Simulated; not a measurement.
Debugging the interaction energy of a dimer with the counterpoise correction of BI (the Python package of the program (0.2.0)).

`dimer_bi.py`:
```python
'''Interaction energy of two BI molecules, with the counterpoise correction.'''

import dft as az

FIRST = [
    ('B', (0.0, 0.0, -1.0625)),
    ('I', (0.0, 0.0, 1.0625)),
]
SECOND = [
    ('B', (-2.3485, 1.0772, -2.6786)),
    ('I', (-4.0401, 1.7146, -1.5614)),
]

def energy(atoms, ghosts=()):
    molecule = az.Crystal.molecule()
    for symbol, xyz in atoms:
        molecule = molecule.atom(symbol, xyz)
    calc = (
        molecule.calculation()
        .basis('def2-SVPD')
        .correlation('mp2')
    )
    deck = calc.input()
    if ghosts:
        deck = deck.set(az.key.basis.gaussian.ghost_atoms, [{'symbol': s, 'position_ang': list(xyz)} for s, xyz in ghosts])
    return az.Session.from_dict(deck).plan().execute().report['free_energy_ev']

# monomers in their own basis and in the basis of the dimer
both = energy(FIRST + SECOND)
alone = energy(FIRST) + energy(SECOND)
ghosted = energy(FIRST, SECOND) + energy(SECOND, FIRST)
print(f'dimer {both:.6f} eV')
print(f'interaction, uncorrected   {96.485332 * (both - alone):8.3f} kJ/mol')
print(f'interaction, counterpoise  {96.485332 * (both - ghosted):8.3f} kJ/mol')
print(f'basis-set superposition    {96.485332 * (alone - ghosted):8.3f} kJ/mol')
```

`python dimer_bi.py` gives:
```text
Traceback (most recent call last):
  File "dimer_bi.py", line 29, in <module>
    both = energy(FIRST + SECOND)
  File "dimer_bi.py", line 20, in energy
    .basis('def2-SVPD')
     ~~~~~^^^^^^^^^^^^^
  ...
dft.errors.InputError: .basis: cutoff (an energy: a number in eV, or e.g. 30 * az.Ry) is a number, got 'def2-SVPD'
```
(Library frames cut from the traceback.)

What is wrong, and how is it mended?

The fault: the basis name must go under gaussian=. The change:

```diff
--- before
+++ after
@@ -19,3 +19,3 @@
         molecule.calculation()
-        .basis('def2-SVPD')
+        .basis(gaussian='def2-SVPD')
         .correlation('mp2')
```

The mended script runs so:

```console
$ python dimer_bi.py
dimer -17492.706024 eV
interaction, uncorrected     -3.505 kJ/mol
interaction, counterpoise     2.085 kJ/mol
basis-set superposition       5.590 kJ/mol
```

Caveats:
- Total energies depend on the basis set; only differences at equal settings carry meaning.
- The dimer is a generated trial pose of unrelaxed monomers, not a minimum, so the figure is no binding energy, and the basis set is small.
- def2 sets replace the cores of elements past krypton by effective core potentials.
- The spin state was assumed, and another may lie lower.
- Hardware and time: 6.8 s on 1 thread of Arm Neoverse V2, on a shared host, peak memory 0.3 GiB.
